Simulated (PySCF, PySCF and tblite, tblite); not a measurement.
# C₇H₉F₃O₂: telling isomers apart by computed NMR, part 4 of 4

PySCF and tblite. Atoms count from 0.

## (16) Boltzmann average, isomer B: properties at LDA/pcSseg-1 in tetrahydrofuran

What the job is given:

```
{"job": {"study": "conf", "smiles": "CO[C@@H]1C=COC[C@@H]1C(F)(F)F", "search": {"seed": 1660, "n_embed": 90, "ff_keep": 18, "window": 2.5, "nmax": 3, "temps": [250, 298.15, 350], "t_ref": 298.15, "order": 0.001}, "level": {"nmr": {"xc": "LDA", "basis": "pcSseg-1", "solvent": "tetrahydrofuran"}, "sp": {"xc": "CAM-B3LYP", "basis": "def2-SVP", "solvent": "tetrahydrofuran"}, "alter": {"geometry": "GFN1-xTB"}, "change": "LDA/pcSseg-1; solvent tetrahydrofuran; energies CAM-B3LYP/def2-SVP; GFN1-xTB geometries"}, "kind": "conf"}, "charge": 0, "multiplicity": 1}
C     -2.379203    -0.846495    -0.650234
O     -0.974975    -0.712793    -0.587888
C     -0.469478    -0.090287     0.581605
C     -0.838489     1.374992     0.672631
C     -0.023579     2.314315     0.198830
O      1.168235     2.086792    -0.394852
C      1.519032     0.738525    -0.659268
C      1.064877    -0.168007     0.493954
C      1.574276    -1.585749     0.287952
F      2.896190    -1.629330     0.529399
F      1.393391    -2.042899    -0.949393
F      0.992036    -2.442651     1.133411
H     -2.876048     0.131805    -0.695859
H     -2.764461    -1.402635     0.215390
H     -2.599300    -1.403324    -1.562598
H     -0.826146    -0.629956     1.476143
H     -1.775271     1.643795     1.140309
H     -0.233893     3.377944     0.268050
H      1.042001     0.405543    -1.591812
H      2.607040     0.712246    -0.775051
H      1.494842     0.185112     1.437711
```

Log:

```text
conformer  sym    E(xTB)   E(DFT)   G(298.15 K)  weight  dipole/D
    1     C1      0.000    0.000    0.000   0.9589    2.966
    2     C1      2.354    1.743    1.867   0.0411    3.900

mean shielding (ppm) by class
class atoms           250 K   298.15 K      350 K
  0 C  0            123.414    123.375    123.326
  1 O  1            267.236    267.706    268.285
  2 C  2            108.222    108.107    107.965
  3 C  3             75.188      75.12     75.036
  4 C  4             23.989     24.056     24.139
  5 O  5            191.813    192.135    192.531
  6 C  6            115.903    115.844     115.77
  7 C  7            132.746    132.855     132.99
  8 C  8             38.346     38.353     38.361
  9 F  9,10,11      238.296    238.216    238.117
 10 H  12,13,14      27.337     27.336     27.335
 11 H  15            26.898     26.888     26.876
 12 H  16            25.478     25.488     25.502
 13 H  17            24.204      24.21     24.217
 14 H  18            26.508       26.5      26.49
 15 H  19            26.533     26.535     26.537
 16 H  20            28.519     28.512     28.503
```

Run time: 1.8 min. Hardware: 1 thread of Arm Neoverse V1, shared host. This counts the runs that the step sums up.

Against the first level, at 298 K (shieldings, ppm; largest changes first):

```
       atoms  PBE0/pcSseg-1  LDA/pcSseg-1 in tetrahydrofuran  change
          O5          209.5                            192.1   -17.4
F9, F10, F11          255.1                            238.2   -16.9
          C8           51.9                             38.4   -13.5
          O1          277.1                            267.7    -9.4
          C2          116.9                            108.1    -8.8
          C3           83.8                             75.1    -8.7
          C6          124.1                            115.8    -8.3
          C7          140.6                            132.9    -7.7
          C4           31.2                             24.1    -7.2
          C0          129.7                            123.4    -6.3
```

Weights: from PBE0/pcSseg-1 energies 1: 99 %, 2: 1 %; from CAM-B3LYP/def2-SVP in tetrahydrofuran energies 1: 96 %, 2: 4 % (with a dispersion term where the level has one and the same thermal terms, so they don't follow from the SCF energies alone). Times: 1.9 min and 1.8 min.

## (17) Assigning the signals

What the job is given:

```
{"job": {"study": "set", "relation": "diastereomers", "members": [{"smiles": "[CH3:1][O:2][C@H:3]1[CH:4]=[CH:5][O:6][CH2:7][C@@H:8]1[C:9]([F:10])([F:11])[F:12]"}, {"smiles": "[CH3:1][O:2][C@@H:3]1[CH:4]=[CH:5][O:6][CH2:7][C@@H:8]1[C:9]([F:10])([F:11])[F:12]"}], "charge": 0, "search": {"seed": 1660, "n_embed": 90, "ff_keep": 18, "window": 2.5, "nmax": 3, "temps": [250, 298.15, 350], "t_ref": 298.15, "order": 0.001}, "level": {"nmr": {"xc": "PBE0", "basis": "pcSseg-1"}}, "dp4": {"C": [2.0, 10], "H": [0.12, 10]}, "second_levels": [{"nmr": {"xc": "LDA", "basis": "pcSseg-1", "solvent": "tetrahydrofuran"}, "wide": true, "sp": {"xc": "CAM-B3LYP", "basis": "def2-SVP", "solvent": "tetrahydrofuran"}, "alter": {"geometry": "GFN1-xTB"}, "change": "LDA/pcSseg-1; solvent tetrahydrofuran; energies CAM-B3LYP/def2-SVP; GFN1-xTB geometries"}], "kind": "set"}, "charge": 0, "multiplicity": 1}
C      2.810104     0.514065     0.016711
O      1.529917     0.584931     0.595890
C      0.464100     0.360612    -0.315823
C      0.413309    -1.039747    -0.865304
C     -0.431541    -1.946678    -0.388182
O     -1.298957    -1.763189     0.628838
C     -1.131923    -0.570793     1.361204
C     -0.820140     0.644556     0.481570
C     -1.979249     1.008999    -0.431832
F     -1.733685     2.148556    -1.102661
F     -3.106934     1.222282     0.264801
F     -2.272007     0.090578    -1.357603
H      2.898575     1.204726    -0.830068
H      3.045458    -0.500050    -0.321293
H      3.508942     0.805660     0.797902
H      0.553844     1.076512    -1.151869
H      1.060846    -1.284015    -1.688596
H     -0.525213    -2.939372    -0.802814
H     -2.057567    -0.427424     1.923617
H     -0.290754    -0.683544     2.057755
H     -0.646045     1.510277     1.127284
```

Log:

```text
isomer  G rel   conformers  SMILES
A     0.000      3   CO[C@H]1C=COC[C@@H]1C(F)(F)F
B     0.819      2   CO[C@@H]1C=COC[C@@H]1C(F)(F)F

signals of isomer B at the second level: probabilities [0.05005, 0.94995]
```

The 2 candidates (diastereomers), with energies and dipoles from their ensembles above, at 298 K; shieldings at PBE0/pcSseg-1:

```csv
isomer,SMILES,conformers,ΔE,ΔG,μ rms (D)
A,CO[C@H]1C=COC[C@@H]1C(F)(F)F,3,0.00,0.00,2.44
B,CO[C@@H]1C=COC[C@@H]1C(F)(F)F,2,0.65,0.82,2.72
```

Energies in kcal/mol.

The signals of isomer B, computed at a second level (LDA/pcSseg-1 in tetrahydrofuran on GFN1-xTB geometries), stand in for a spectrum. The test takes 7 C values, 7 H values (hydrogens on carbon alone). Each candidate's shieldings are matched to them by assigned atoms (like hydrogens of one group may swap) by a straight-line fit, or by a shift alone where signals are few or close (slope 1; a small slope inflates the errors), and the errors are weighed by Student-t tails (C: width 2.0 ppm, H: width 0.12 ppm).

| candidate | C slope | C mean error | C largest | H slope | H mean error | H largest | P(C) | P(H) | P(all) |
| --- | --- | --- | --- | --- | --- | --- | --- | --- | --- |
| A | 0.98 | 1.5 | 4.0 | 1.00 | 0.09 | 0.20 | 36.3 | 8.5 | 5.0 |
| B | 0.97 | 1.4 | 3.7 | 1.01 | 0.05 | 0.14 | 63.7 | 91.5 | 95.0 |

Errors in ppm, probabilities in per cent.

## (18) Results

What follows sums up all 4 parts.

```
                                                             quantity                                                value
                                                 conformers, isomer A  3; the first in weight is no. 1 (C1), 72 % at 298 K
                                    root-mean-square dipole, isomer A                                               2.44 D
                   averaged $^{13}$C shifts, isomer A (PBE0/pcSseg-1)      155.9, 134.8, 103.1, 70.6, 62.3, 57.4, 46.0 ppm
                    averaged $^{1}$H shifts, isomer A (PBE0/pcSseg-1)         6.69, 5.24, 4.57, 4.31, 3.87, 3.60, 2.30 ppm
                   averaged $^{19}$F shifts, isomer A (PBE0/pcSseg-1)                                            -85.1 ppm
                                                 conformers, isomer B  2; the first in weight is no. 1 (C1), 99 % at 298 K
                                    root-mean-square dipole, isomer B                                               2.72 D
                   averaged $^{13}$C shifts, isomer B (PBE0/pcSseg-1)      155.7, 135.1, 103.1, 70.1, 62.8, 57.3, 46.4 ppm
                    averaged $^{1}$H shifts, isomer B (PBE0/pcSseg-1)         6.71, 5.36, 4.46, 4.33, 3.84, 3.61, 2.36 ppm
                   averaged $^{19}$F shifts, isomer B (PBE0/pcSseg-1)                                            -84.2 ppm
                                                lowest in free energy                                             isomer A
signals of B (LDA/pcSseg-1 in tetrahydrofuran on GFN1-xTB geometries)                                     best fit B, 95 %
```

What this shows: At 298 K conformer 1 holds 72 % of the ensemble for isomer A (77 % at 250 K, 67 % at 350 K). Among conformers of isomer A over 5 %, C3 differs by 3.7 ppm, while the average moves by 0.3 ppm from 250 to 350 K. The search was capped, so conformers may be missing. Conformer 1 leads for isomer B with 99 % at 298 K, and its share goes from 100 % at 250 K to 99 % at 350 K. Going from PBE0/pcSseg-1 to LDA/pcSseg-1 in tetrahydrofuran moves O5 of isomer B most, by 17.4 ppm of raw shielding (the geometries differ too); the energies behind both averages, dispersion terms included where typed, rank the same conformer first. The test names the right isomer, B, with 95 %. The stand-in spectrum is computed, so it shares conformers and some errors with the candidates; a measured one would test harder.
